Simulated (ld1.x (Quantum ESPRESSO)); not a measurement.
# Molybdenum: generating and testing a PAW potential, part 2 of 2

Task: generate the file, and judge it by its errors in other configurations, its logarithmic derivatives, its ghosts and its cutoff.

ld1.x (Quantum ESPRESSO) 7.5; PBE, scalar-relativistic. Step numbers count through all parts.

**3. Testing the new file in other configurations**

Mo.test.in reads:

```
 &input
   title='Mo', zed=42., rel=1, dft='PBE', iswitch=2,
   config='[Kr] 4d5 5s1 5p0'
 /
 &test
   file_pseudo='Mo.UPF', nconf=8,
   configts(1)='4s2 4p6 4d5 5s1 5p0',
   configts(2)='4s2 4p6 4d5 5s0 5p0',
   configts(3)='4s2 4p6 4d4 5s0 5p0',
   configts(4)='4s2 4p6 4d3 5s0 5p0',
   configts(5)='4s2 4p6 4d5 5s0 5p1',
   configts(6)='4s2 4p6 4d5 5s0.5 5p0',
   configts(7)='4s1 4p6 4d5 5s1 5p0',
   configts(8)='4s2 4p5 4d5 5s1 5p0'
 /
```

The run is started by

```bash
$ ld1.x < Mo.test.in > Mo.test.out
```

Mo.test.out, the pseudopotential blocks, each with the warnings that came before it:

```text
     ---------------------- Testing the pseudopotential ----------------------

     Mo
     scalar relativistic calculation

     atomic number is 42.00   valence charge is 14.00
     dft =SLA  PW   PBX  PBC   lsd =0 sic =0 latt =0  beta=0.20 tr2=1.0E-14
     mesh =1229 r(mesh) = 100.71859 xmin = -7.00 dx = 0.01250

     n l     nl             e AE (Ry)        e PS (Ry)    De AE-PS (Ry)
     1 0     4S   1( 2.00)       -4.72938       -4.72937       -0.00001
     2 1     4P   1( 6.00)       -2.82861       -2.82860       -0.00001
     3 2     4D   1( 5.00)       -0.27582       -0.27582       -0.00001
     2 0     5S   1( 1.00)       -0.30034       -0.30033       -0.00000
     3 1     5P   1( 0.00)       -0.07669       -0.07669       -0.00000

     eps = 2.1E-16  iter =  6

     Etot =   -8097.243804 Ry,   -4048.621902 Ha, -110168.614337 eV
     Etotps =  -363.114691 Ry,    -181.557345 Ha,   -4940.427051 eV

     Ekin =     191.876865 Ry,      95.938433 Ha,    2610.617748 eV
     Encl =    -420.869680 Ry,    -210.434840 Ha,   -5726.223704 eV
     Ehrt =     112.799153 Ry,      56.399576 Ha,    1534.710660 eV
     Ecxc =    -246.921030 Ry,    -123.460515 Ha,   -3359.531755 eV
     (Ecc =      -0.135766 Ry,      -0.067883 Ha,      -1.847185 eV)

     ---------------------- End of pseudopotential test ----------------------

     ---------------------- Testing the pseudopotential ----------------------

     Mo
     scalar relativistic calculation

     atomic number is 42.00   valence charge is 14.00
     dft =SLA  PW   PBX  PBC   lsd =0 sic =0 latt =0  beta=0.20 tr2=1.0E-14
     mesh =1229 r(mesh) = 100.71859 xmin = -7.00 dx = 0.01250

     n l     nl             e AE (Ry)        e PS (Ry)    De AE-PS (Ry)
     1 0     4S   1( 2.00)       -5.22677       -5.22710        0.00032
     2 1     4P   1( 6.00)       -3.32867       -3.32918        0.00051
     3 2     4D   1( 5.00)       -0.76541       -0.76537       -0.00004
     2 0     5S   1( 0.00)       -0.72238       -0.72206       -0.00032
     3 1     5P   1( 0.00)       -0.43422       -0.43427        0.00006

     eps = 6.1E-15  iter = 15

     Etot =   -8096.737397 Ry,   -4048.368698 Ha, -110161.724320 eV
     Etotps =  -362.608310 Ry,    -181.304155 Ha,   -4933.537394 eV
     dEtot_ae =       0.506407 Ry
     dEtot_ps =       0.506380 Ry,   Delta E=       0.000026 Ry

     Ekin =     191.133818 Ry,      95.566909 Ha,    2600.508077 eV
     Encl =    -413.163477 Ry,    -206.581739 Ha,   -5621.375484 eV
     Ehrt =     106.068910 Ry,      53.034455 Ha,    1443.141045 eV
     Ecxc =    -246.647562 Ry,    -123.323781 Ha,   -3355.811033 eV
     (Ecc =      -0.135766 Ry,      -0.067883 Ha,      -1.847185 eV)

     ---------------------- End of pseudopotential test ----------------------

     ---------------------- Testing the pseudopotential ----------------------

     Mo
     scalar relativistic calculation

     atomic number is 42.00   valence charge is 14.00
     dft =SLA  PW   PBX  PBC   lsd =0 sic =0 latt =0  beta=0.20 tr2=1.0E-14
     mesh =1229 r(mesh) = 100.71859 xmin = -7.00 dx = 0.01250

     n l     nl             e AE (Ry)        e PS (Ry)    De AE-PS (Ry)
     1 0     4S   1( 2.00)       -6.08228       -6.08115       -0.00113
     2 1     4P   1( 6.00)       -4.17108       -4.17064       -0.00043
     3 2     4D   1( 4.00)       -1.53074       -1.53020       -0.00054
     2 0     5S   1( 0.00)       -1.30116       -1.30021       -0.00096
     3 1     5P   1( 0.00)       -0.93263       -0.93298        0.00035

     eps = 6.0E-15  iter = 12

     Etot =   -8095.600994 Ry,   -4047.800497 Ha, -110146.262764 eV
     Etotps =  -361.472145 Ry,    -180.736072 Ha,   -4918.079074 eV
     dEtot_ae =       1.642810 Ry
     dEtot_ps =       1.642546 Ry,   Delta E=       0.000264 Ry

     Ekin =     190.000450 Ry,      95.000225 Ha,    2585.087814 eV
     Encl =    -401.201789 Ry,    -200.600895 Ha,   -5458.628424 eV
     Ehrt =      95.660917 Ry,      47.830458 Ha,    1301.533074 eV
     Ecxc =    -245.931722 Ry,    -122.965861 Ha,   -3346.071539 eV
     (Ecc =      -0.135766 Ry,      -0.067883 Ha,      -1.847185 eV)

     ---------------------- End of pseudopotential test ----------------------

     ---------------------- Testing the pseudopotential ----------------------

     Mo
     scalar relativistic calculation

     atomic number is 42.00   valence charge is 14.00
     dft =SLA  PW   PBX  PBC   lsd =0 sic =0 latt =0  beta=0.20 tr2=1.0E-14
     mesh =1229 r(mesh) = 100.71859 xmin = -7.00 dx = 0.01250

     n l     nl             e AE (Ry)        e PS (Ry)    De AE-PS (Ry)
     1 0     4S   1( 2.00)       -7.07800       -7.07288       -0.00513  !
     2 1     4P   1( 6.00)       -5.14642       -5.14314       -0.00328
     3 2     4D   1( 3.00)       -2.41857       -2.41647       -0.00210
     2 0     5S   1( 0.00)       -1.96231       -1.95946       -0.00285
     3 1     5P   1( 0.00)       -1.51918       -1.52050        0.00132

     eps = 8.7E-15  iter = 24

     Etot =   -8093.635334 Ry,   -4046.817667 Ha, -110119.518600 eV
     Etotps =  -359.507640 Ry,    -179.753820 Ha,   -4891.350626 eV
     dEtot_ae =       3.608470 Ry
     dEtot_ps =       3.607051 Ry,   Delta E=       0.001419 Ry

     Ekin =     187.876916 Ry,      93.938458 Ha,    2556.195666 eV
     Encl =    -386.834602 Ry,    -193.417301 Ha,   -5263.152891 eV
     Ehrt =      84.479516 Ry,      42.239758 Ha,    1149.402372 eV
     Ecxc =    -245.029470 Ry,    -122.514735 Ha,   -3333.795772 eV
     (Ecc =      -0.135766 Ry,      -0.067883 Ha,      -1.847185 eV)

     ---------------------- End of pseudopotential test ----------------------

     ---------------------- Testing the pseudopotential ----------------------

     Mo
     scalar relativistic calculation

     atomic number is 42.00   valence charge is 14.00
     dft =SLA  PW   PBX  PBC   lsd =0 sic =0 latt =0  beta=0.20 tr2=1.0E-14
     mesh =1229 r(mesh) = 100.71859 xmin = -7.00 dx = 0.01250

     n l     nl             e AE (Ry)        e PS (Ry)    De AE-PS (Ry)
     1 0     4S   1( 2.00)       -4.82962       -4.82964        0.00003
     2 1     4P   1( 6.00)       -2.92986       -2.93021        0.00035
     3 2     4D   1( 5.00)       -0.36978       -0.36968       -0.00010
     2 0     5S   1( 0.00)       -0.36632       -0.36599       -0.00033
     3 1     5P   1( 1.00)       -0.12816       -0.12819        0.00003

     eps = 2.1E-16  iter = 14

     Etot =   -8097.013001 Ry,   -4048.506501 Ha, -110165.474109 eV
     Etotps =  -362.884023 Ry,    -181.442011 Ha,   -4937.288656 eV
     dEtot_ae =       0.230802 Ry
     dEtot_ps =       0.230668 Ry,   Delta E=       0.000135 Ry

     Ekin =     191.409381 Ry,      95.704691 Ha,    2604.257302 eV
     Encl =    -418.898176 Ry,    -209.449088 Ha,   -5699.400035 eV
     Ehrt =     111.435439 Ry,      55.717719 Ha,    1516.156383 eV
     Ecxc =    -246.830667 Ry,    -123.415333 Ha,   -3358.302306 eV
     (Ecc =      -0.135766 Ry,      -0.067883 Ha,      -1.847185 eV)

     ---------------------- End of pseudopotential test ----------------------

     ---------------------- Testing the pseudopotential ----------------------

     Mo
     scalar relativistic calculation

     atomic number is 42.00   valence charge is 14.00
     dft =SLA  PW   PBX  PBC   lsd =0 sic =0 latt =0  beta=0.20 tr2=1.0E-14
     mesh =1229 r(mesh) = 100.71859 xmin = -7.00 dx = 0.01250

     n l     nl             e AE (Ry)        e PS (Ry)    De AE-PS (Ry)
     1 0     4S   1( 2.00)       -4.96581       -4.96601        0.00020
     2 1     4P   1( 6.00)       -3.06652       -3.06679        0.00028
     3 2     4D   1( 5.00)       -0.51001       -0.51003        0.00002
     2 0     5S   1( 0.50)       -0.50411       -0.50400       -0.00011
     3 1     5P   1( 0.00)       -0.24675       -0.24678        0.00003

     eps = 3.5E-15  iter = 16

     Etot =   -8097.043394 Ry,   -4048.521697 Ha, -110165.887629 eV
     Etotps =  -362.914263 Ry,    -181.457132 Ha,   -4937.700094 eV
     dEtot_ae =       0.200409 Ry
     dEtot_ps =       0.200428 Ry,   Delta E=      -0.000018 Ry

     Ekin =     191.579985 Ry,      95.789992 Ha,    2606.578483 eV
     Encl =    -417.240040 Ry,    -208.620020 Ha,   -5676.839937 eV
     Ehrt =     109.535101 Ry,      54.767550 Ha,    1490.300970 eV
     Ecxc =    -246.789309 Ry,    -123.394655 Ha,   -3357.739610 eV
     (Ecc =      -0.135766 Ry,      -0.067883 Ha,      -1.847185 eV)

     ---------------------- End of pseudopotential test ----------------------

     Warning: n=1, l=0 expected 0 nodes, found 1
     Warning: n=2, l=1 expected 0 nodes, found 1
     ---------------------- Testing the pseudopotential ----------------------

     Mo
     scalar relativistic calculation

     atomic number is 42.00   valence charge is 14.00
     dft =SLA  PW   PBX  PBC   lsd =0 sic =0 latt =0  beta=0.20 tr2=1.0E-14
     mesh =1229 r(mesh) = 100.71859 xmin = -7.00 dx = 0.01250

     n l     nl             e AE (Ry)        e PS (Ry)    De AE-PS (Ry)
     1 0     4S   1( 1.00)       -5.63053       -5.62508       -0.00545  !
     2 1     4P   1( 6.00)       -3.69969       -3.69609       -0.00360
     3 2     4D   1( 5.00)       -1.02356       -1.02237       -0.00118
     2 0     5S   1( 1.00)       -0.82254       -0.82255        0.00000
     3 1     5P   1( 0.00)       -0.49982       -0.50029        0.00047

     eps = 2.4E-15  iter = 35

     Etot =   -8092.084228 Ry,   -4046.042114 Ha, -110098.414729 eV
     Etotps =  -357.956060 Ry,    -178.978030 Ha,   -4870.240302 eV
     dEtot_ae =       5.159576 Ry
     dEtot_ps =       5.158631 Ry,   Delta E=       0.000945 Ry

     Ekin =     186.203921 Ry,      93.101960 Ha,    2533.433405 eV
     Encl =    -400.012797 Ry,    -200.006399 Ha,   -5442.451362 eV
     Ehrt =     101.771860 Ry,      50.885930 Ha,    1384.676698 eV
     Ecxc =    -245.919044 Ry,    -122.959522 Ha,   -3345.899043 eV
     (Ecc =      -0.135766 Ry,      -0.067883 Ha,      -1.847185 eV)

     ---------------------- End of pseudopotential test ----------------------
```

1 test gave no usable energy difference (4s2 4p5 4d5 5s1 5p0); the test run stopped with "negative rho".

The tests as a table, with energies relative to 4s2 4p6 4d5 5s1 5p0. A star marks tests that logged a warning.

| valence configuration | charge | ΔE all-electron (eV) | error AE − PS (meV) |
| --- | --- | --- | --- |
| 4s2 4p6 4d5 5s0 5p0 | +1 | 6.890 | +0.4 |
| 4s2 4p6 4d4 5s0 5p0 | +2 | 22.352 | +3.6 |
| 4s2 4p6 4d3 5s0 5p0 | +3 | 49.096 | +19 |
| 4s2 4p6 4d5 5s0 5p1 | 0 | 3.140 | +1.8 |
| 4s2 4p6 4d5 5s0.5 5p0 | +0.5 | 2.727 | -0.2 |
| 4s1 4p6 4d5 5s1 5p0 * | +1 | 70.200 | +13 |

**4. Does it scatter like the atom?**

Taken from the files of the generation run. The phase is arctan(r·u′/u) with u = r·R, unwrapped, with energies in Ry. A pole is an energy at which the radial function vanishes at the test radius. The pseudo phase is shifted by a multiple of π to meet the all-electron one at the reference energy. Levels narrower than the energy grid can be missing from the poles. Left out: p, where the overlap operator is not positive , so their phases aren't trusted. The last column is the largest difference on the grid between −1 and +1 Ry.

| channel | radius (bohr) | reference (Ry) | poles AE | poles PS | window around the reference with phases within 0.05 rad (Ry) | largest difference near zero (rad) |
| --- | --- | --- | --- | --- | --- | --- |
| s | 2.51 | -0.30 | -4.67, 3.32 | -4.67, 3.36 | the whole range | 0.001 |
| d | 2.51 | -0.28 | 0.37 | 0.37, 1.92 | below 1.7 | 0.001 |

Phases (rad) along the scan:

```csv
E (Ry),s AE,s PS,d AE,d PS
-7.00,1.402,1.402,1.419,1.419
-6.48,1.391,1.391,1.413,1.412
-5.96,1.377,1.377,1.406,1.405
-5.44,1.353,1.353,1.397,1.397
-4.92,1.216,1.216,1.388,1.388
-4.40,-1.721,-1.721,1.377,1.376
-3.88,-1.771,-1.771,1.363,1.363
-3.36,-1.801,-1.801,1.346,1.345
-2.84,-1.832,-1.832,1.323,1.322
-2.32,-1.872,-1.872,1.290,1.290
-1.80,-1.929,-1.928,1.238,1.237
-1.28,-2.019,-2.019,1.134,1.133
-0.76,-2.191,-2.190,0.782,0.782
-0.24,-2.596,-2.596,-0.984,-0.984
0.28,-3.493,-3.492,-1.537,-1.537
0.80,-4.161,-4.160,-1.688,-1.689
1.32,-4.426,-4.425,-1.790,-1.794
1.84,-4.552,-4.551,-1.904,-2.278
2.36,-4.627,-4.625,-2.094,-5.113
2.88,-4.678,-4.676,-2.548,-5.384
3.40,-4.718,-4.715,-3.556,-6.001
3.92,-4.752,-4.748,-4.186,-6.898
4.44,-4.784,-4.779,-4.420,-7.347
4.96,-4.817,-4.810,-4.533,-7.539
```

**5. Cutoff and ghost test in a Bessel basis**

This step uses the generator's waves and projectors in a separate script. Basis: spherical Bessel functions vanishing at 20 bohr, q² up to the cutoff; potential fixed at the reference.

No cutoffs are read. The overlap operator is not positive in p (lowest eigenvalue -0.212), so the test is not defined there. The ghost test is not conclusive.

**6. What came out**

The summary covers parts 1 to 2.

| quantity | value |
| --- | --- |
| cutoffs | not determined |
| bound ghosts | not determined |
| largest test error (AE − PS) | +19 meV, for 4s2 4p6 4d3 5s0 5p0 (1 test unsolved) |
| largest phase difference near zero energy, channels read | 0.001 rad |
| lowest eigenvalue of the overlap (Bessel basis) | -0.212 (p) |

The overlap operator is not positive definite in p, so a plane-wave run would break down once the basis is large enough. The worst unpolarised test, 4s2 4p6 4d3 5s0 5p0, is off by 19 meV on 49.1 eV; by total energies transferability rates as good where solved. No cutoffs are read. Ghosts could not be judged. Near zero energy the phases of the channels with partial waves that could be evaluated agree within 0.001 rad. The pseudo curves have a pole with no partner nearby in the atom's: d at 1.92 Ry. At positive energy that is a spurious or a displaced resonance. These are tests on the free atom; a crystal test is still owed.

Timing: the calculation behind this took 1.9 s on one thread of Arm Neoverse V2. The machine was shared with other jobs, which can slow a run.
